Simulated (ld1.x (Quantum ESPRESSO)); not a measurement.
# Pseudopotential generation for Hg: PAW, PBE

Do these settings give a usable potential? It is generated, then checked for transferability, scattering, ghosts and hardness.

The numbers are computed with ld1.x (Quantum ESPRESSO) 7.5 (PBE, scalar-relativistic, spin-unpolarised reference atom).

## (1) The design

Typed settings, in words:

```
element                 : mercury (Hg, Z = 80)
type                    : PAW
frozen core             : [Xe]
valence charge          : 26
reference configuration : 4f14 5d10 6s2 6p0
partial waves           : 6s (bound): rcut 2.05, rcutus 2.55 bohr; 6s channel at 2.6 Ry: rcut 2.05, rcutus 2.55 bohr; 6p (bound, empty): rcut 2.60, rcutus 2.75 bohr; 6p channel at 0.3 Ry: rcut 2.60, rcutus 2.75 bohr; 5d (bound): rcut 1.60, rcutus 2.15 bohr; 5d channel at 3.3 Ry: rcut 1.60, rcutus 2.15 bohr; 4f (bound): rcut 0.70, rcutus 0.90 bohr; 4f channel at -3.8 Ry: rcut 0.70, rcutus 0.90 bohr
local potential         : all-electron potential smoothed inside 1.50 bohr (lloc = -1)
core correction         : Bessel-smoothed model core inside 0.80 bohr
augmentation charge     : BESSEL, radius 0.60 bohr
```

An earlier all-electron run gives the scale for the radii.

All-electron outer shells of the reference configuration (PBE, scalar-relativistic, ld1.x):

```csv
shell,level (eV),outermost node (bohr),outermost maximum (bohr)
5s,-118.18,0.47,0.82
4f,-95.89,–,0.37
5p,-66.52,0.51,0.93
5d,-9.86,0.55,1.17
6s,-6.82,1.08,2.21
6p,-1.05,1.28,3.34
```

## (2) The generation run

Hg.in reads:

```
 &input
   title='Hg', zed=80., rel=1, dft='PBE', iswitch=3,
   config='[Xe] 4f14 5d10 6s2 6p0',
   nld=4, rlderiv=3.00, eminld=-9.0, emaxld=5.0, deld=0.04
 /
 &inputp
   pseudotype=3, lpaw=.true., tm=.true., lloc=-1, rcloc=1.50,
   nlcc=.true., new_core_ps=.true., rcore=0.80,
   which_augfun='BESSEL', rmatch_augfun=0.60,
   file_pseudopw='Hg.UPF', file_wfcaegen='ae.wfc', file_wfcncgen='nc.wfc', file_beta='beta', file_chi='chi', file_wfcusgen='us.wfc'
 /
8
6S  1  0   2.00   0.00  2.05  2.55  0.0
6S  1  0   0.00   2.60  2.05  2.55  0.0
6P  2  1   0.00   0.00  2.60  2.75  0.0
6P  2  1   0.00   0.30  2.60  2.75  0.0
5D  3  2  10.00   0.00  1.60  2.15  0.0
5D  3  2   0.00   3.30  1.60  2.15  0.0
4F  4  3  14.00   0.00  0.70  0.90  0.0
4F  4  3   0.00  -3.80  0.70  0.90  0.0
 &test
   configts(1)='4f14 5d10 6s2 6p0'
 /
```

Launch:

```
$ ld1.x < Hg.in > Hg.out
```

What the program wrote to Hg.out (without the banner and most projector matrices):

```text
     Program LD1 v.7.5
     --------------------------- All-electron run ----------------------------

     Hg
     scalar relativistic calculation

     atomic number is 80.00
     dft =PBE   lsd =0 sic =0 latt =0  beta=0.20 tr2=1.0E-14
     Exchange-correlation= PBE
                           (   1   4   3   4   0   0   0)
     mesh =1279 r(mesh) =  98.78773 a.u. xmin = -7.00 dx = 0.01250
     1 Ry =  13.60569312 eV, c = 137.03599908

     n l     nl                  e(Ry)          e(Ha)          e(eV)
     1 0     1S 1( 2.00)     -6114.2189     -3057.1094    -83188.1858
     2 0     2S 1( 2.00)     -1083.6157      -541.8078    -14743.3425
     2 1     2P 1( 6.00)      -934.2430      -467.1215    -12711.0234
     3 0     3S 1( 2.00)      -257.1447      -128.5723     -3498.6314
     3 1     3P 1( 6.00)      -213.9981      -106.9990     -2911.5919
     4 0     4S 1( 2.00)       -56.5392       -28.2696      -769.2548
     4 1     4P 1( 6.00)       -42.3970       -21.1985      -576.8407
     3 2     3D 1(10.00)      -168.6586       -84.3293     -2294.7168
     5 0     5S 1( 2.00)        -8.6862        -4.3431      -118.1816
     5 1     5P 1( 6.00)        -4.8888        -2.4444       -66.5152
     4 2     4D 1(10.00)       -25.6322       -12.8161      -348.7442
     4 3     4F 1(14.00)        -7.0476        -3.5238       -95.8877
     5 2     5D 1(10.00)        -0.7247        -0.3624        -9.8601
     6 0     6S 1( 2.00)        -0.5010        -0.2505        -6.8165
     6 1     6P 1( 0.00)        -0.0769        -0.0384        -1.0459

     final scf error:  8.0E-15 reached in  36 iterations

     Etot =  -39245.432733 Ry,  -19622.716367 Ha, -533961.314250 eV

     Ekin =   44069.436886 Ry,   22034.718443 Ha,  599595.234369 eV
     Encl =  -97785.010459 Ry,  -48892.505229 Ha,-1330432.844334 eV
     Eh   =   15210.777881 Ry,    7605.388940 Ha,  206953.176010 eV
     Exc  =    -740.637041 Ry,    -370.318520 Ha,  -10076.880295 eV

     normalization and overlap integrals

     s(1S/1S) =  1.000000  <r> =   0.0166  <r2> =    0.0004  r(max) =   0.0102
     s(2S/2S) =  1.000000  <r> =   0.0699  <r2> =    0.0058  r(max) =   0.0589
     s(2P/2P) =  1.000000  <r> =   0.0633  <r2> =    0.0049  r(max) =   0.0488
     s(3S/3S) =  1.000000  <r> =   0.1806  <r2> =    0.0373  r(max) =   0.1662
     s(3P/3P) =  1.000000  <r> =   0.1821  <r2> =    0.0385  r(max) =   0.1662
     s(4S/4S) =  1.000000  <r> =   0.3992  <r2> =    0.1798  r(max) =   0.3746
     s(4P/4P) =  1.000000  <r> =   0.4254  <r2> =    0.2057  r(max) =   0.3938
     s(3D/3D) =  1.000000  <r> =   0.1650  <r2> =    0.0319  r(max) =   0.1361
     s(5S/5S) =  1.000000  <r> =   0.9014  <r2> =    0.9114  r(max) =   0.8232
     s(5P/5P) =  1.000000  <r> =   1.0396  <r2> =    1.2223  r(max) =   0.9328
     s(4D/4D) =  1.000000  <r> =   0.4489  <r2> =    0.2327  r(max) =   0.4037
     s(4F/4F) =  1.000000  <r> =   0.4825  <r2> =    0.2810  r(max) =   0.3653
     s(5D/5D) =  1.000000  <r> =   1.4992  <r2> =    2.6878  r(max) =   1.1682
     s(6S/6S) =  1.000000  <r> =   2.6974  <r2> =    8.3850  r(max) =   2.2100
     s(6P/6P) =  1.000000  <r> =   4.5917  <r2> =   25.5296  r(max) =   3.3383

     ------------------------ End of All-electron run ------------------------

     --------------------- Generating PAW atomic setup --------------------

      Generating local potential from pseudized AE potential:
      Matching radius rcloc =   1.5000

      Local pseudo, rcloc= 1.481 Estimated cut-off energy=    11.65 Ry

      Computing core charge for nlcc:

       r > 0.80 : true rho core
      Core charge pseudized with two Bessel functions
      Integrated core pseudo-charge :  16.37
      Wfc-us  6S rcutus= 2.568  Estimated cut-off energy=     7.09 Ry
      Wfc-us  6S rcutus= 2.568  Estimated cut-off energy=    14.79 Ry
      Wfc-us  6P rcutus= 2.768  Estimated cut-off energy=     9.50 Ry
      Wfc-us  6P rcutus= 2.768  Estimated cut-off energy=    10.03 Ry
      Wfc-us  5D rcutus= 2.155  Estimated cut-off energy=    25.53 Ry
      Wfc-us  5D rcutus= 2.155  Estimated cut-off energy=    22.52 Ry
      Wfc-us  4F rcutus= 0.899  Estimated cut-off energy=   201.99 Ry
      Wfc-us  4F rcutus= 0.899  Estimated cut-off energy=   315.48 Ry

     Required augmentation: BESSEL   radius:    0.600000
     Suggested rho cutoff for augmentation: 426.19 Ry

     Estimated PAW energy =-1431.468826 Ryd

     The PAW screened D coefficients
     2.97628     2.61160     0.00000     0.00000     0.00000     0.00000
     0.00000     0.00000
     2.61160     2.49294     0.00000     0.00000     0.00000     0.00000
     0.00000     0.00000
     0.00000     0.00000     0.25053     0.32546     0.00000     0.00000
     0.00000     0.00000
     0.00000     0.00000     0.32546     0.42334     0.00000     0.00000
     0.00000     0.00000
     0.00000     0.00000     0.00000     0.00000    -0.39454     0.01937
     0.00000     0.00000
     0.00000     0.00000     0.00000     0.00000     0.01937     0.55927
     0.00000     0.00000
     0.00000     0.00000     0.00000     0.00000     0.00000     0.00000
   -14.36149    -9.43187
     0.00000     0.00000     0.00000     0.00000     0.00000     0.00000
    -9.43187    -9.67863

     The PAW descreened D coefficients (US)
   -15.79308   -12.10405     0.00000     0.00000     0.00000     0.00000
     0.00000     0.00000
   -12.10405    -8.64073     0.00000     0.00000     0.00000     0.00000
     0.00000     0.00000
     0.00000     0.00000    -2.03947    -2.66547     0.00000     0.00000
     0.00000     0.00000
     0.00000     0.00000    -2.66547    -3.48169     0.00000     0.00000
     0.00000     0.00000
     0.00000     0.00000     0.00000     0.00000    21.68001    16.99375
     0.00000     0.00000
     0.00000     0.00000     0.00000     0.00000    16.99375     8.75641
     0.00000     0.00000
     0.00000     0.00000     0.00000     0.00000     0.00000     0.00000
    16.59748     4.19285
     0.00000     0.00000     0.00000     0.00000     0.00000     0.00000
     4.19285    -3.72824

     ------------------- End of pseudopotential generation -------------------

     [... the all-electron block is printed once more ...]


     Computing logarithmic derivative in   3.00189
     Computing logarithmic derivative in   3.00189
     Computing the partial wave expansion
     R is outside the sphere for l=    0 j= 0.00
     R is outside the sphere for l=    0 j= 0.00
     R is outside the sphere for l=    1 j= 0.00
     R is outside the sphere for l=    1 j= 0.00
     R is outside the sphere for l=    2 j= 0.00
     R is outside the sphere for l=    2 j= 0.00
     R is outside the sphere for l=    3 j= 0.00
     R is outside the sphere for l=    3 j= 0.00

     ---------------------- Testing the pseudopotential ----------------------

     Hg
     scalar relativistic calculation

     atomic number is 80.00   valence charge is 26.00
     dft = SLA  PW   PBX  PBC   lsd =0 sic =0 latt =0  beta=0.20 tr2=1.0E-14
     mesh =1279 r(mesh) =  98.78773 xmin = -7.00 dx = 0.01250

     n l     nl             e AE (Ry)        e PS (Ry)    De AE-PS (Ry)
     4 3     4F   1(14.00)       -7.04761       -7.04762        0.00000
     3 2     5D   1(10.00)       -0.72470       -0.72471        0.00000
     1 0     6S   1( 2.00)       -0.50100       -0.50100        0.00000
     2 1     6P   1( 0.00)       -0.07687       -0.07687        0.00000

     eps = 3.1E-16  iter =  6

     Etot =  -39245.432733 Ry,  -19622.716367 Ha, -533961.314250 eV
     Etotps = -1431.468778 Ry,    -715.734389 Ha,  -19476.124913 eV

     Ekin =    1675.500655 Ry,     837.750327 Ha,   22796.347733 eV
     Encl =   -3064.291641 Ry,   -1532.145821 Ha,  -41691.811711 eV
     Ehrt =     697.959240 Ry,     348.979620 Ha,    9496.219234 eV
     Ecxc =    -740.637032 Ry,    -370.318516 Ha,  -10076.880169 eV
     (Ecc =     -37.923237 Ry,     -18.961618 Ha,    -515.971924 eV)

     ---------------------- End of pseudopotential test ----------------------
```

It took 2.6 s on 1 thread of Intel Xeon 6975P-C, shared host. This counts the later configuration tests of the new file too.

All-electron and pseudo partial waves u(r) = r·R(r), from the program's wave files:

```csv
r (bohr),6p AE,6p PS,5d AE,5d PS
0.138,-0.0767,0.0027,0.2319,0.0027
0.275,0.0889,0.0108,-0.3534,0.0205
0.413,0.0759,0.0241,-0.3638,0.0652
0.550,-0.0560,0.0419,0.0088,0.1408
0.688,-0.1550,0.0641,0.4008,0.2452
0.825,-0.1835,0.0897,0.6783,0.3667
0.963,-0.1562,0.1182,0.8352,0.4916
1.100,-0.0964,0.1487,0.8968,0.6017
1.238,-0.0215,0.1808,0.8957,0.6841
1.375,0.0554,0.2133,0.8574,0.7291
1.513,0.1290,0.2460,0.7989,0.7353
1.650,0.1951,0.2779,0.7322,0.7082
1.788,0.2535,0.3089,0.6631,0.6576
1.925,0.3032,0.3382,0.5964,0.5962
2.062,0.3452,0.3655,0.5338,0.5338
2.200,0.3803,0.3907,0.4756,0.4756
2.338,0.4090,0.4135,0.4227,0.4227
2.475,0.4319,0.4333,0.3753,0.3753
2.613,0.4499,0.4501,0.3326,0.3326
2.750,0.4636,0.4636,0.2947,0.2947
2.888,0.4735,0.4735,0.2608,0.2608
3.025,0.4803,0.4803,0.2308,0.2308
3.162,0.4842,0.4842,0.2043,0.2043
3.300,0.4858,0.4858,0.1806,0.1806
3.438,0.4854,0.4854,0.1596,0.1596
3.575,0.4832,0.4832,0.1413,0.1413
```

## (3) Testing the new file in other configurations

Hg.test.in reads:

```
 &input
   title='Hg', zed=80., rel=1, dft='PBE', iswitch=2,
   config='[Xe] 4f14 5d10 6s2 6p0'
 /
 &test
   file_pseudo='Hg.UPF', nconf=8,
   configts(1)='4f14 5d10 6s2 6p0',
   configts(2)='4f14 5d10 6s1 6p0',
   configts(3)='4f14 5d10 6s0 6p0',
   configts(4)='4f14 5d9 6s0 6p0',
   configts(5)='4f14 5d9 6s2 6p0',
   configts(6)='4f14 5d10 6s0 6p1',
   configts(7)='4f13 5d10 6s2 6p0',
   configts(8)='4f14 5d9 6s2 6p1'
 /
```

Launch:

```
$ ld1.x < Hg.test.in > Hg.test.out
```

Hg.test.out, the pseudopotential blocks:

```text
     ---------------------- Testing the pseudopotential ----------------------

     Hg
     scalar relativistic calculation

     atomic number is 80.00   valence charge is 26.00
     dft =SLA  PW   PBX  PBC   lsd =0 sic =0 latt =0  beta=0.20 tr2=1.0E-14
     mesh =1279 r(mesh) =  98.78773 xmin = -7.00 dx = 0.01250

     n l     nl             e AE (Ry)        e PS (Ry)    De AE-PS (Ry)
     4 3     4F   1(14.00)       -7.04761       -7.04762        0.00000
     3 2     5D   1(10.00)       -0.72470       -0.72471        0.00000
     1 0     6S   1( 2.00)       -0.50100       -0.50100        0.00000
     2 1     6P   1( 0.00)       -0.07687       -0.07687        0.00000

     eps = 1.4E-16  iter =  6

     Etot =  -39245.432733 Ry,  -19622.716367 Ha, -533961.314250 eV
     Etotps = -1431.468778 Ry,    -715.734389 Ha,  -19476.124913 eV

     Ekin =    1675.500655 Ry,     837.750327 Ha,   22796.347733 eV
     Encl =   -3064.291641 Ry,   -1532.145821 Ha,  -41691.811712 eV
     Ehrt =     697.959240 Ry,     348.979620 Ha,    9496.219234 eV
     Ecxc =    -740.637032 Ry,    -370.318516 Ha,  -10076.880169 eV
     (Ecc =     -37.923237 Ry,     -18.961618 Ha,    -515.971924 eV)

     ---------------------- End of pseudopotential test ----------------------
```

7 tests gave no usable energy difference (4f14 5d10 6s1 6p0; 4f14 5d10 6s0 6p0; 4f14 5d9 6s0 6p0; 4f14 5d9 6s2 6p0; others); the test run stopped with "negative rho".

## (4) Does it scatter like the atom?

Taken from the files of the generation run. The phase is arctan(r·u′/u) with u = r·R, unwrapped, with energies in Ry. A pole is an energy at which the radial function vanishes at the test radius. The pseudo phase is shifted by a multiple of π to meet the all-electron one at the reference energy. Levels narrower than the energy grid can be missing from the poles. The last column is the largest difference on the grid between −1 and +1 Ry.

```tsv
channel	radius (bohr)	reference (Ry)	poles AE	poles PS	window around the reference with phases within 0.05 rad (Ry)	largest difference near zero (rad)
s	3.00	-0.50	-8.70, 0.43	0.43	above -8.7	0.000
p	3.00	-0.08	-4.90, 1.75	-3.50, 1.74	-3.5 to 3.8	0.000
d	3.00	-0.72	-0.60, 3.99	-0.60, 3.99	the whole range	0.003
f	3.00	-7.05	2.90	2.91	below 4.5	0.000
```

Phases (rad) along the scan:

```csv
E (Ry),d AE,d PS,p AE,p PS
-9.00,1.460,1.460,1.457,1.457
-8.52,1.457,1.457,1.454,1.454
-8.04,1.454,1.454,1.450,1.450
-7.56,1.450,1.450,1.446,1.446
-7.08,1.446,1.446,1.442,1.442
-6.60,1.442,1.442,1.437,1.437
-6.12,1.437,1.437,1.431,1.432
-5.64,1.432,1.432,1.424,1.425
-5.16,1.425,1.425,1.413,1.418
-4.68,1.418,1.418,-1.726,1.410
-4.20,1.410,1.410,-1.740,1.399
-3.72,1.399,1.399,-1.753,1.387
-3.24,1.387,1.387,-1.768,-1.767
-2.76,1.371,1.371,-1.787,-1.788
-2.28,1.349,1.349,-1.814,-1.814
-1.80,1.316,1.316,-1.852,-1.852
-1.32,1.245,1.245,-1.913,-1.913
-0.84,0.366,0.365,-2.030,-2.030
-0.36,-1.739,-1.739,-2.342,-2.342
0.12,-1.868,-1.869,-3.479,-3.479
0.60,-2.012,-2.014,-4.341,-4.341
1.08,-2.332,-2.337,-4.578,-4.578
1.56,-3.309,-3.321,-4.684,-4.684
2.04,-4.191,-4.194,-4.751,-4.752
2.52,-4.470,-4.470,-4.808,-4.811
3.00,-4.590,-4.590,-4.868,-4.875
3.48,-4.660,-4.660,-4.951,-4.970
3.96,-4.709,-4.710,-5.102,-5.171
4.44,-4.750,-4.751,-5.525,-5.948
4.92,-4.791,-4.793,-6.783,-7.257
```

## (5) Plane-wave convergence, by spherical Bessel functions

This step uses the generator's waves and projectors in a separate script. Basis: spherical Bessel functions vanishing at 20 bohr, q² up to the cutoff; potential fixed at the reference.

All-electron valence levels (Ry): 6s -0.5010, 6p -0.0769, 5d -0.7247, 4f -7.0476. The lowest levels of each channel (Ry) by cutoff; the last column sums, over occupied levels, occupation times the distance from the level at 400 Ry. A positive value at high cutoff is not a bound level.

```csv
cutoff (Ry),s #1,s #2,p #1,p #2,d #1,f #1,Σ f·Δε (mRy)
8,-0.8501,-0.5000,-0.0768,0.0549,0.0627,0.1158,108161.8
15,-20.9005,-0.5010,-0.0769,0.0549,-0.6284,0.1157,101248.8
25,-76.5095,-0.5010,-1.8566,-0.0769,-0.7241,0.1157,100292.3
40,-91.0849,-0.5010,-3.1709,-0.0769,-0.7247,-0.6913,88988.0
55,-92.1144,-0.5010,-3.4093,-0.0769,-0.7247,-3.7559,46082.5
90,-92.1405,-0.5010,-3.4473,-0.0769,-0.7247,-6.4457,8425.8
120,-92.1484,-0.5010,-3.4477,-0.0769,-0.7247,-6.9351,1573.6
180,-92.1539,-0.5010,-3.4478,-0.0769,-0.7247,-7.0437,53.2
260,-92.1559,-0.5010,-3.4478,-0.0769,-0.7247,-7.0469,8.8
400,-92.1569,-0.5010,-3.4478,-0.0769,-0.7247,-7.0475,0.0
```

The sum stays within 10 mRy from 260 Ry and within 1 mRy only somewhere over 300 Ry. The sum leaves out empty levels, which can need more. Ghost test: ghost states, bound below the all-electron valence or empty levels of the same l: s at -1253.9 eV, p at -46.9 eV.

## (6) Results

| quantity | value |
| --- | --- |
| cutoffs for 10 and 1 mRy, occupied levels | 260 Ry and over 300 Ry |
| bound ghosts | s at -1253.86 eV, p at -46.91 eV |
| configuration tests | no usable energy difference |
| largest phase difference near zero energy, channels read | 0.003 rad |
| lowest eigenvalue of the overlap (Bessel basis) | 0.036 (s) |

A bound ghost (s, p) makes it unfit for use: electrons can fall into a state that the atom doesn't have. The test run broke off, so later configurations gave nothing; no test gave an energy difference. The potential is very hard: the looser tolerance needs 260 Ry. The tighter tolerance needs over 300 Ry, and converged work needs a cutoff nearer that. The slowest occupied level is 4f: taken alone it needs 260 Ry to come within 1 mRy, against 25 Ry for 5d. Near zero energy the phases of the channels with partial waves agree within 0.003 rad. These are tests on the free atom; a crystal test is still owed.
